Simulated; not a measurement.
**CaScC2N2: a trial structure relaxed**

The task: take a trial cell of CaScC2N2 to zero force and stress.

Method: DFT PBE, scalar-relativistic, plane waves, PAW.

1 further run of the same task is left out (it didn't finish).

**1. The system as given**

Symmetry: P-1, No. 2, triclinic system. The conventional cell has a = 4.150 Å, b = 4.507 Å, c = 9.023 Å, α = 79.67°, β = 87.23°, γ = 68.91°. Ca (site symmetry -1) is surrounded by 2 C at 2.11 Å. Around Sc (site symmetry -1) lie 2 N at 2.12 Å. C (site symmetry 1) has 1 N at 1.17 Å in its first shell of neighbours. N (site symmetry 1) is surrounded by 1 C at 1.17 Å.

Structure file:

```
CELL_PARAMETERS angstrom
4.14991 0.00000 0.00000
1.62190 4.20557 0.00000
0.43537 1.56574 8.87582
ATOMIC_POSITIONS crystal
Ca 0.00000 0.00000 0.00000
Sc 0.50000 0.50000 0.50000
C 0.80486 0.19514 0.19514
C 0.19514 0.80486 0.80486
N 0.69644 0.30356 0.30356
N 0.30356 0.69644 0.69644
```

The cell is invented: packed cyanide-bridged chains (P-1, No. 2). The dimensions are guesses.

**2. The guess as it stands, on a coarse mesh**

Contents of input.yaml:

```yaml
crystal:
  lattice:
    - [4.14990968, 0.0, 0.0]
    - [1.62190422, 4.20557132, 0.0]
    - [0.43536558, 1.56573778, 8.87581622]
  atoms:
    - { symbol: Ca, position: [0.0, 0.0, 0.0] }
    - { symbol: Sc, position: [0.5, 0.5, 0.5] }
    - { symbol: C, position: [0.80485545, 0.19514455, 0.19514455] }
    - { symbol: C, position: [0.19514455, 0.80485545, 0.80485545] }
    - { symbol: "N", position: [0.69644181, 0.30355819, 0.30355819] }
    - { symbol: "N", position: [0.30355819, 0.69644181, 0.69644181] }
basis:
  ecutwfc: 420
kpoints:
  mp_grid: { grid: [4, 4, 2] }
hamiltonian:
  xc: pbe
scf:
  occupations: { method: gaussian, width: 0.1 }
  lower_state_search: "off"
output:
  forces: true
  stress: true
  eigenvalues: true
```

The run is started by

```sh
> dft run input.yaml --threads 1 --pin off --max-ram 2560MiB --backend cpu --events-out ev --progress --plain --runs-dir out
```

Output, cut to the lines that bear on the results:

```text
Warning: RAYON_NUM_THREADS=1 ignored (pool sized by the plan → 1); use --threads N
[...]
Pseudopotentials: kind: paw
Pseudopotential: Ca, paw, valence charge 10, recommended cutoff 420 eV (normal), Ca.paw
Pseudopotential: Sc, paw, valence charge 11, recommended cutoff 420 eV (normal), Sc.paw
Pseudopotential: C, paw, valence charge 4, recommended cutoff 420 eV (normal), C.paw
Pseudopotential: N, paw, valence charge 5, recommended cutoff 420 eV (normal), N.paw
Functional definition: PBE
[...]
Crystal: 6 atoms, lattice volume = 154.907 Å³
Basis set: ecut = 420 eV, 3007 PW (Γ), exchange–correlation on 60×64×128 points (8 copies of the dense FFT grid, shifted against one another)
[...]
SCF converged after 10 iterations
Free energy (F): -5219.426628 eV
[...]
E sigma→0 (E₀):  -5219.408708 eV
Entropy (-TS):   -0.035840 eV (-5.973 meV/atom)
Fermi energy:    3.786250 eV
[...]
--- Forces (eV/Å), atoms counted from 1 ---
  atom   1  Ca     0.00000000     0.00000000     0.00000000
  atom   2  Sc     0.00000000     0.00000000     0.00000000
  atom   3  C     -0.38994215     0.84806052     1.00254490
  atom   4  C      0.38994215    -0.84806052    -1.00254490
  atom   5  N     -0.49940239     1.45108442     2.06657538
  atom   6  N      0.49940239    -1.45108442    -2.06657538
[...]
--- Stress (GPa, compression-positive) ---
       -1.851200      -1.911004      -3.298130
       -1.911002       4.079452      10.582950
       -3.298130      10.582953      15.595562
  P = ⅓ Tr σ = 5.9413 GPa (59.413 kbar)
--- Band table (eV; the first three rows and the last of 20) ---
[... band rows left out ...]
[...]
```

Run time: 3.1 s. Hardware: 1 thread of Intel Xeon 6975P-C (Granite Rapids), shared host; peak memory 0.5 GiB.

The probe gives pressure 5.9 GPa, largest force 2.57 eV/Å, gap on this mesh none (metal). A guess like this is first relaxed loosely on the coarse mesh.

**3. Spin check on a coarse mesh**

Contents of input.yaml:

```yaml
crystal:
  lattice:
    - [4.14990968, 0.0, 0.0]
    - [1.62190422, 4.20557132, 0.0]
    - [0.43536558, 1.56573778, 8.87581622]
  atoms:
    - { symbol: Ca, position: [0.0, 0.0, 0.0] }
    - { symbol: Sc, position: [0.5, 0.5, 0.5] }
    - { symbol: C, position: [0.80485545, 0.19514455, 0.19514455], spin: 1.0 }
    - { symbol: C, position: [0.19514455, 0.80485545, 0.80485545], spin: 1.0 }
    - { symbol: "N", position: [0.69644181, 0.30355819, 0.30355819], spin: 1.0 }
    - { symbol: "N", position: [0.30355819, 0.69644181, 0.69644181], spin: 1.0 }
basis:
  ecutwfc: 420
kpoints:
  mp_grid: { grid: [4, 4, 2] }
hamiltonian:
  xc: pbe
scf:
  occupations: { method: gaussian, width: 0.1 }
  lower_state_search: "off"
output:
  forces: true
  stress: true
  eigenvalues: true
  populations: true
magnetization:
  spin_polarized: true
```

The run is started by

```sh
> dft run input.yaml --threads 1 --pin off --max-ram 2560MiB --backend cpu --events-out ev --progress --plain --runs-dir out
```

Output, cut to the lines that bear on the results:

```text
[...]
SCF converged after 22 iterations
Magnetization: 1.2213 μB (20.1107 up, 18.8893 down)
Absolute magnetization: 1.2409 μB (∫|ρ↑−ρ↓|, with the PAW one-centre terms)
Spin contamination: 0.0334 ħ² per cell (⟨S²⟩ above its minimum at these occupations)
[...]
       -3.385624      10.739170      15.550727
  P = ⅓ Tr σ = 6.0168 GPa (60.168 kbar)
--- Band table (eV; the first three rows and the last of 40) ---
[...]
--- Löwdin populations: 6 sites ---
  site symbol       q [e]    m [muB]
     0     Ca      8.5025     0.1995
     1     Sc     10.3862     0.5690
     2      C      4.4575     0.1168
     3      C      4.4575     0.1168
     4      N      5.2913     0.0269
     5      N      5.2913     0.0269
  spilling = 0.015734 (of n_electrons = 39.000000)
```

Wall time 12 s (1 thread of Intel Xeon 6975P-C (Granite Rapids), shared host); peak memory 0.55 GiB.

Site by site:

```csv
atom,moment in the atom's sphere (μB),Löwdin electrons
Ca1,0.05,8.50
Sc2,0.23,10.39
C3,0.02,4.46
C4,0.02,4.46
N5,0.01,5.29
N6,0.01,5.29
```

The Löwdin counts miss 0.61 of the 39 electrons, which the atomic orbitals do not span, so they are no charges.

The same cell is solved with trial moments on C and N. The largest site moment that stays is 0.23 μB and the cell's total 1.22 μB. The workflow keeps spin only above 0.25 μB on a site, so the next run goes without spin, although a moment survived, so a magnetic state may lie a little lower.

[end of part 1 of 3]
